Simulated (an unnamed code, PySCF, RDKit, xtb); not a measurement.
# Solving GaN2H4F, step by step, part 2 of 2

Given the formula GaN2H4F and nothing else, which arrangement of the atoms is the most stable in the gas at 298.15 K, and what are its properties?

xtb, the unnamed code and PySCF; isolated molecules.

### Step 10. c823 at CCSD(T)/def2-TZVP

input.yaml

```yaml
crystal:
  periodic: [false, false, false]
  atoms:
    - {symbol: F, position_ang: [0.754456, 1.221597, 1.879689]}
    - {symbol: Ga, position_ang: [0.298012, -0.074220, 0.776436]}
    - {symbol: "N", position_ang: [-0.082917, -1.599256, 0.041755]}
    - {symbol: N, position_ang: [-0.016674, 1.164817, -0.895098]}
    - {symbol: H, position_ang: [0.809481, 1.665986, -1.226130]}
    - {symbol: H, position_ang: [-0.769378, 1.847860, -0.794234]}
    - {symbol: H, position_ang: [-0.289632, 0.476177, -1.602297]}
    - {symbol: H, position_ang: [0.010603, -2.373652, 0.712269]}
basis:
  gaussian:
    orbitals: def2-TZVP
correlation:
  method: ccsd_t
  frozen_orbitals: {Ga: 9, "N": 1, H: 0, F: 1}
```

The run is started by

```bash
$ dft run input.yaml --threads 2 --pin off --max-ram 4350MiB --events-out events.jsonl --progress --plain --runs-dir runs
```

Output, shortened:

```text
Warning: RAYON_NUM_THREADS=2 ignored (pool sized by the plan → 2); use --threads N
Functional definition: HF
  name "HF"
[...]
1124 factors; integrals over basis functions are off by at most 1.2e-3 eV
[...]
mean field -58069.42546630 eV, -2134.0120250162 hartree, gradient 2.6e-6 eV, S^2 0.000000; 0 other end points of the search recorded, 0 dependent functions left out
12 core orbitals not correlated: weight in the atoms' cores, before any rotation towards them, 1.000 or more for the frozen orbitals, at most 0.000 for the correlated occupied ones
reference -58069.42546630 eV, -2134.0120250162 hartree; 17, 17 occupied and 136, 136 virtual orbitals, 1124 factors
second order -25.05162688 eV of doubles, -0.00000000 eV of singles
cycle   1  -24.18946254 eV  change    8.6e-1 eV  update   1.4e-1
[...]
cycle  10  -25.07429391 eV  change   -1.1e-5 eV  update   2.8e-5
perturbative correction -1.01799992 eV, -0.0374108070 hartree
Total energy: -58095.51776012 eV, -2134.9708991283 hartree
```

Run time: 65 s. Hardware: 2 threads of Arm Neoverse V1, shared host; peak memory 1.5 GiB.

### Step 11. Free energies and the winner

Energies in kcal/mol from c741a; G adds the thermal terms to the CCSD(T)/def2-TZVP energy. The columns left of the relaxed level are at the tight-binding geometries.

```csv
label,SMILES,spin,GFN2-xTB,HF/STO-3G,r2SCAN-D4/def2-SVP,"r2SCAN-D4/def2-SVP, relaxed",HF/def2-TZVP,MP2/def2-TZVP,CCSD(T)/def2-TZVP,G,share at equilibrium,T1
c741a,[NH2][Ga]([NH2])[F],singlet,0.0,0.0,0.0,0.0,0.0,0.0,0.0,0.0,100.0 %,0.013
c823,[NH][Ga]([NH3])[F] ‡,singlet,28.8,57.2,41.4,40.7,55.5,41.2,42.1,43.0,< 0.1 %,0.017
```

‡ marks the bonded skeleton alone, with all bonds drawn single: no Lewis structure was assigned that passes a check against the bond lengths.

Lowest found: c741a, `[NH2][Ga]([NH2])[F]`, a singlet of point group Cs. Bond lengths: F1–Ga2 1.758 Å, Ga2–N3 1.804 Å, Ga2–N4 1.804 Å, N3–H5 1.014 Å, N3–H6 1.015 Å, N4–H7 1.015 Å, N4–H8 1.014 Å. Angles: F1–Ga2–N3 115.5°, F1–Ga2–N4 115.5°, N3–Ga2–N4 128.5°, Ga2–N3–H5 122.3°, Ga2–N3–H6 119.4°, Ga2–N4–H7 119.4°, Ga2–N4–H8 122.3°, H5–N3–H6 111.2°, H7–N4–H8 111.2°.

```xyz
8

F     1.4790    0.1774    3.7146
Ga    0.7579    0.3610    2.1222
N     1.3473   -0.7914    0.8654
N    -0.6111    1.5317    2.0201
H     1.1813   -0.6454   -0.1240
H     2.2117   -1.2993    1.0207
H    -0.7449    2.2084    2.7641
H    -0.9544    1.8880    1.1353
```

### Step 12. Density, orbitals and dipole (PBE0/def2-TZVPD)

input.yaml

```yaml
basis:
  gaussian:
    orbitals: def2-TZVPD
crystal:
  periodic: [false, false, false]
  atoms:
    - symbol: F
      position_ang: [1.478984, 0.177422, 3.714568]
    - symbol: Ga
      position_ang: [0.757863, 0.360981, 2.122214]
    - symbol: "N"
      position_ang: [1.347279, -0.791397, 0.865370]
    - symbol: "N"
      position_ang: [-0.611143, 1.531658, 2.020128]
    - symbol: H
      position_ang: [1.181330, -0.645400, -0.124023]
    - symbol: H
      position_ang: [2.211743, -1.299263, 1.020699]
    - symbol: H
      position_ang: [-0.744912, 2.208365, 2.764124]
    - symbol: H
      position_ang: [-0.954356, 1.888027, 1.135276]
hamiltonian:
  xc: {name: PBE0}
output:
  forces: true
  orbitals: {seedname: orbitals}
```

The run is started by

```bash
$ dft run input.yaml --threads 2 --pin off --max-ram 4350MiB --events-out events.jsonl --progress --plain --runs-dir runs
```

Output, shortened:

```text
Warning: RAYON_NUM_THREADS=2 ignored (pool sized by the plan → 2); use --threads N
Functional definition: PBE0
  name "PBE0"
[...]
1183 factors; their error is unknown
[...]
mean field -58132.17421583 eV, -2136.3179990288 hartree, gradient 5.4e-5 eV, S^2 0.000000; 0 other end points of the search recorded, 0 dependent functions left out
[...]
reference -58132.17425716 eV, -2136.3180005478 hartree; 29, 29 occupied and 175, 175 virtual orbitals, 1183 factors
[...]
Atom 3 at    -0.611143     1.531658     2.020128 Å, force    -0.196900     0.393306    -0.035501 eV/Å
Atom 4 at     1.181330    -0.645400    -0.124023 Å, force     0.056690    -0.043966     0.334315 eV/Å
Atom 5 at     2.211743    -1.299263     1.020699 Å, force    -0.289081     0.167893    -0.057516 eV/Å
Atom 6 at    -0.744912     2.208365     2.764124 Å, force     0.040552    -0.223375    -0.251935 eV/Å
Atom 7 at    -0.954356     1.888027     1.135276 Å, force     0.120769    -0.119986     0.296504 eV/Å
Dipole moment:    -0.075595     0.234099    -0.599314 e Å
```

Run time: 6.3 s. Hardware: 2 threads of Arm Neoverse V1, shared host.

### Step 13. Frequencies after a tight-binding relaxation (GFN2-xTB)

start.xyz

```xyz
8
c741a
F      1.478984     0.177422     3.714568
Ga     0.757863     0.360981     2.122214
N      1.347279    -0.791397     0.865370
N     -0.611143     1.531658     2.020128
H      1.181330    -0.645400    -0.124023
H      2.211743    -1.299263     1.020699
H     -0.744912     2.208365     2.764124
H     -0.954356     1.888027     1.135276
```

The run is started by

```bash
$ xtb start.xyz --gfn 2 --ohess tight
```

Output, shortened:

```text
[...]
         ::                     SUMMARY                     ::
         :::::::::::::::::::::::::::::::::::::::::::::::::::::
         :: total energy             -13.877782108358 Eh    ::
         :: gradient norm              0.000244571737 Eh/a0 ::
         :: HOMO-LUMO gap              3.742562521230 eV    ::
         ::.................................................::
         :: SCC energy               -13.967245373594 Eh    ::
         :: -> isotropic ES            0.056045546446 Eh    ::
         :: -> anisotropic ES         -0.000816020103 Eh    ::
         :: -> anisotropic XC          0.004321209215 Eh    ::
         :: -> dispersion             -0.003089397704 Eh    ::
         :: repulsion energy           0.089463265236 Eh    ::
         :: add. restraining           0.000000000000 Eh    ::
         :: total charge               0.000000000000 e     ::
         :::::::::::::::::::::::::::::::::::::::::::::::::::::
[...]
          | TOTAL ENERGY              -13.877782108358 Eh   |
          | TOTAL ENTHALPY            -13.821702528373 Eh   |
          | TOTAL FREE ENERGY         -13.861286046984 Eh   |
          | GRADIENT NORM               0.000244559906 Eh/α |
[...]
```

### Step 14. Electronic excitations (TD-CAM-B3LYP/def2-SVPD)

An in-house driver calls PySCF's response routines at TD-CAM-B3LYP/def2-SVPD; it has no typed input.

Output:

```text
coarse grid: 32848 points
cycle   1  E = -2136.2313208141  dE = -3.696e-01  |g| = 8.690e-01  |ddm| = 3.721e+00
cycle   2  E = -2136.1355037581  dE =  9.582e-02  |g| = 1.216e+00  |ddm| = 2.341e+00
cycle   3  E = -2136.3605436869  dE = -2.250e-01  |g| = 8.205e-02  |ddm| = 1.213e+00
cycle   4  E = -2136.3614771179  dE = -9.334e-04  |g| = 4.166e-02  |ddm| = 1.117e-01
cycle   5  E = -2136.3618085989  dE = -3.315e-04  |g| = 4.688e-03  |ddm| = 4.447e-02
cycle   6  E = -2136.3618163020  dE = -7.703e-06  |g| = 1.129e-03  |ddm| = 1.186e-02
final grid: 68368 points
cycle   7  E = -2136.3617767816  dE = -3.738e-07  |g| = 1.016e-03  |ddm| = 3.107e-03
cycle   8  E = -2136.3617767806  dE =  9.827e-10  |g| = 1.089e-03  |ddm| = 1.633e-03
cycle   9  E = -2136.3617769477  dE = -1.670e-07  |g| = 8.754e-05  |ddm| = 9.180e-04
cycle  10  E = -2136.3617769496  dE = -1.955e-09  |g| = 5.168e-05  |ddm| = 1.410e-04
cycle  11  E = -2136.3617769503  dE = -6.571e-10  |g| = 1.331e-05  |ddm| = 8.426e-05
converged SCF energy = -2136.3617769503

Static polarisability (au): isotropic 42.945, principal 36.289 41.971 50.576

Singlet excitations
state   eV       nm        f      main configurations
  1   5.5597    223.0   0.01188   H->L 0.93
  2   6.3319    195.8   0.11813   H-1->L 0.87, H->L+3 0.09
  3   7.2543    170.9   0.09798   H->L+1 0.91
  4   7.4394    166.7   0.00835   H->L+2 0.88
  5   7.7292    160.4   0.01047   H->L+3 0.57, H-1->L+1 0.18, H-1->L+2 0.09
  6   8.0762    153.5   0.02830   H-1->L+1 0.69, H-1->L+2 0.17
  7   8.1198    152.7   0.00183   H->L+4 0.57, H-1->L+3 0.28
  8   8.1950    151.3   0.00501   H-1->L+2 0.54, H->L+5 0.15, H->L+3 0.14

Triplet excitations (Tamm-Dancoff, eV): 5.1002 5.7201 6.2428
```

The roots found:

```
excited state  energy (eV)  strength
            1        5.560    0.0119
            2        6.332    0.1181
            3        7.254    0.0980
            4        7.439    0.0083
            5        7.729    0.0105
            6        8.076    0.0283
            7        8.120    0.0018
            8        8.195    0.0050
```

### Step 15. NMR shieldings (GIAO PBE0/pcSseg-1)

An in-house driver calls PySCF's response routines at GIAO PBE0/pcSseg-1; it has no typed input.

Output:

```text
coarse grid: 32848 points
cycle   1  E = -2135.8169894206  dE = -3.449e-01  |g| = 1.245e+00  |ddm| = 2.785e+00
cycle   2  E = -2135.5514079867  dE =  2.656e-01  |g| = 1.814e+00  |ddm| = 1.510e+00
cycle   3  E = -2135.9950236863  dE = -4.436e-01  |g| = 1.708e-01  |ddm| = 1.030e+00
cycle   4  E = -2135.9985344768  dE = -3.511e-03  |g| = 7.872e-02  |ddm| = 1.115e-01
cycle   5  E = -2135.9993736623  dE = -8.392e-04  |g| = 1.477e-02  |ddm| = 4.541e-02
cycle   6  E = -2135.9994203686  dE = -4.671e-05  |g| = 3.418e-03  |ddm| = 1.083e-02
cycle   7  E = -2135.9994220518  dE = -1.683e-06  |g| = 6.410e-04  |ddm| = 2.414e-03
final grid: 68368 points
cycle   8  E = -2135.9994060811  dE = -3.462e-08  |g| = 7.247e-04  |ddm| = 9.533e-04
cycle   9  E = -2135.9994060456  dE =  3.547e-08  |g| = 9.056e-04  |ddm| = 8.336e-04
cycle  10  E = -2135.9994061543  dE = -1.087e-07  |g| = 6.761e-05  |ddm| = 4.243e-04
cycle  11  E = -2135.9994061551  dE = -7.667e-10  |g| = 2.523e-05  |ddm| = 5.676e-05
converged SCF energy = -2135.9994061551

GIAO shielding tensors (ppm)
atom      isotropic    diamagn.    paramagn.     s11        s22        s33       span
  0 F      375.815     475.378     -99.563    298.489    404.486    424.470    125.981
  1 Ga    1414.914    2641.381   -1226.467   1201.079   1328.915   1714.747    513.667
  2 N      256.012     319.098     -63.087    231.497    253.972    282.567     51.070
  3 N      256.016     318.789     -62.772    231.500    253.982    282.567     51.068
  4 H       30.749      33.435      -2.686     22.915     26.296     43.037     20.122
  5 H       30.588      29.062       1.526     22.718     25.754     43.293     20.574
  6 H       30.588      27.739       2.849     22.718     25.754     43.293     20.574
  7 H       30.749      33.120      -2.371     22.915     26.296     43.037     20.122
```

Isotropic shieldings (absolute, not shifts):

```
atoms  shielding (ppm)
   F1            375.8
  Ga2           1414.9
   N3            256.0
   N4            256.0
   H5            30.75
   H6            30.59
   H7            30.59
   H8            30.75
```

### Step 16. The cation at the same geometry (PBE0/def2-TZVPD)

input.yaml

```yaml
crystal:
  periodic: [false, false, false]
  atoms:
    - {symbol: F, position_ang: [1.478984, 0.177422, 3.714568]}
    - {symbol: Ga, position_ang: [0.757863, 0.360981, 2.122214]}
    - {symbol: N, position_ang: [1.347279, -0.791397, 0.865370]}
    - {symbol: "N", position_ang: [-0.611143, 1.531658, 2.020128]}
    - {symbol: H, position_ang: [1.181330, -0.645400, -0.124023]}
    - {symbol: H, position_ang: [2.211743, -1.299263, 1.020699]}
    - {symbol: H, position_ang: [-0.744912, 2.208365, 2.764124]}
    - {symbol: H, position_ang: [-0.954356, 1.888027, 1.135276]}
basis:
  gaussian: {orbitals: def2-TZVPD}
total_charge: 1
magnetization: {spin_polarized: true, initial_magnetization: 1}
hamiltonian: {xc: pbe0}
```

The run is started by

```bash
$ dft run input.yaml --threads 2 --pin off --max-ram 4350MiB --events-out events.jsonl --progress --plain --runs-dir runs
```

Output, shortened:

```text
Warning: RAYON_NUM_THREADS=2 ignored (pool sized by the plan → 2); use --threads N
Functional definition: PBE0
  name "PBE0"
[...]
1183 factors; their error is unknown
[...]
mean field -58122.67708872 eV, -2135.9689860451 hartree, gradient 1.6e-5 eV, S^2 0.777729; 0 other end points of the search recorded, 0 dependent functions left out
reference -58122.67712681 eV, -2135.9689874446 hartree; 29, 28 occupied and 175, 176 virtual orbitals, 1183 factors
Total energy: -58122.67712681 eV, -2135.9689874446 hartree
```

Run time: 9 s. Hardware: 2 threads of Arm Neoverse V1, shared host; peak memory 0.66 GiB.

Difference from the parent: 9.50 eV.

### Step 17. The anion at the same geometry (PBE0/def2-TZVPD)

input.yaml

```yaml
crystal:
  periodic: [false, false, false]
  atoms:
    - symbol: F
      position_ang: [1.478984, 0.177422, 3.714568]
    - symbol: Ga
      position_ang: [0.757863, 0.360981, 2.122214]
    - symbol: N
      position_ang: [1.347279, -0.791397, 0.865370]
    - symbol: "N"
      position_ang: [-0.611143, 1.531658, 2.020128]
    - symbol: H
      position_ang: [1.181330, -0.645400, -0.124023]
    - symbol: H
      position_ang: [2.211743, -1.299263, 1.020699]
    - symbol: H
      position_ang: [-0.744912, 2.208365, 2.764124]
    - symbol: H
      position_ang: [-0.954356, 1.888027, 1.135276]
basis:
  gaussian:
    orbitals: def2-TZVPD
scf:
  lower_state_search: off
total_charge: -1
magnetization:
  spin_polarized: true
  initial_magnetization: 1
hamiltonian:
  xc: {name: PBE0}
```

The run is started by

```bash
$ dft run input.yaml --threads 2 --pin off --max-ram 4350MiB --events-out events.jsonl --progress --plain --runs-dir runs
```

Output, shortened:

```text
Warning: RAYON_NUM_THREADS=2 ignored (pool sized by the plan → 2); use --threads N
Functional definition: PBE0
  name "PBE0"
[...]
1183 factors; their error is unknown
[...]
mean field -58131.80052336 eV, -2136.3042660838 hartree, gradient 8.6e-6 eV, S^2 0.750829; 0 other end points of the search recorded, 0 dependent functions left out
reference -58131.80056051 eV, -2136.3042674491 hartree; 30, 29 occupied and 174, 175 virtual orbitals, 1183 factors
Total energy: -58131.80056051 eV, -2136.3042674491 hartree
Checks for a lower state left out: stability, starts, cluster_reference, orbital_swaps, neighbouring_geometries, increment
```

Run time: 6.3 s. Hardware: 2 threads of Arm Neoverse V1, shared host; peak memory 0.6 GiB.

Parent less the species with the added electron: -0.37 eV. The extra electron isn't bound at this geometry, so the number measures the basis, not the molecule.

### Step 18. The triplet at the same geometry (PBE0/def2-TZVPD)

Edit input.yaml of step 17 so:

```diff
@@ -9,3 +9,3 @@
       position_ang: [1.347279, -0.791397, 0.865370]
-    - symbol: "N"
+    - symbol: N
       position_ang: [-0.611143, 1.531658, 2.020128]
@@ -22,9 +22,6 @@
     orbitals: def2-TZVPD
-scf:
-  lower_state_search: off
-total_charge: -1
 magnetization:
   spin_polarized: true
-  initial_magnetization: 1
+  initial_magnetization: 2
 hamiltonian:
-  xc: {name: PBE0}
+  xc: pbe0
```

The run is started by

```bash
$ dft run input.yaml --threads 2 --pin off --max-ram 4350MiB --events-out events.jsonl --progress --plain --runs-dir runs
```

Output, shortened:

```text
Warning: RAYON_NUM_THREADS=2 ignored (pool sized by the plan → 2); use --threads N
Functional definition: PBE0
  name "PBE0"
[...]
1183 factors; their error is unknown
[...]
mean field -58127.28654334 eV, -2136.1383803779 hartree, gradient 7.0e-6 eV, S^2 2.016807; 4 other end points of the search recorded, 0 dependent functions left out
reference -58127.28659279 eV, -2136.1383821950 hartree; 30, 28 occupied and 174, 176 virtual orbitals, 1183 factors
Total energy: -58127.28659279 eV, -2136.1383821950 hartree
```

It took 18 s on 2 threads of Arm Neoverse V1, shared host; peak memory 0.69 GiB.

It lies 4.89 eV above the singlet.

### Step 19. Summary of results

The summary covers parts 1 to 2.

| quantity | value |
| --- | --- |
| lowest structure found | [NH2][Ga]([NH2])[F], singlet, Cs |
| next finalist | [NH][Ga]([NH3])[F] ‡, singlet, 43.0 kcal/mol higher in G |
| share at equilibrium, among the finalists | 100.0 % |
| funnel | 19 starts, 14 minima at GFN2-xTB, 7 screening runs, 3 relaxed, 2 ranked |
| harmonic wavenumbers, lowest and highest (r2SCAN-D4/def2-SVP) | 156 and 3699 cm⁻¹ |
| rotational constants, same geometry | 0.2063, 0.1818, 0.09692 cm⁻¹ |
| dipole moment (PBE0/def2-TZVPD) | 3.11 D |
| HOMO energy (PBE0/def2-TZVPD) | -7.41 eV |
| LUMO energy (PBE0/def2-TZVPD) | -0.83 eV |
| HOMO–LUMO gap (PBE0/def2-TZVPD) | 6.58 eV |
| lowest excitation (TD-CAM-B3LYP/def2-SVPD) | 5.56 eV (f = 0.012) |
| strongest of the states computed, same level | 6.33 eV (f = 0.118) |
| lowest triplet excitation, same level, Tamm-Dancoff | 5.10 eV |
| vertical ionisation energy | 9.50 eV |
| vertical electron affinity | -0.37 eV (unbound: the value depends on the basis) |
| vertical triplet less singlet | +4.89 eV |

`[NH2][Ga]([NH2])[F]` comes out lowest. The margin of 43.0 kcal/mol over the next finalist is beyond the usual error of the last level; it says nothing of structures that weren't ranked. GFN2-xTB, HF/STO-3G, r2SCAN-D4/def2-SVP, r2SCAN-D4/def2-SVP, relaxed, HF/def2-TZVP and MP2/def2-TZVP already put its bonding pattern lowest among the structures in one piece. Lowest found is not proven lowest: the search is finite, and each finalist counts with one conformer. Patterns outside the rules of the enumeration were met only by chance.

‡ marks the bonded skeleton alone, with all bonds drawn single: no Lewis structure was assigned that passes a check against the bond lengths.
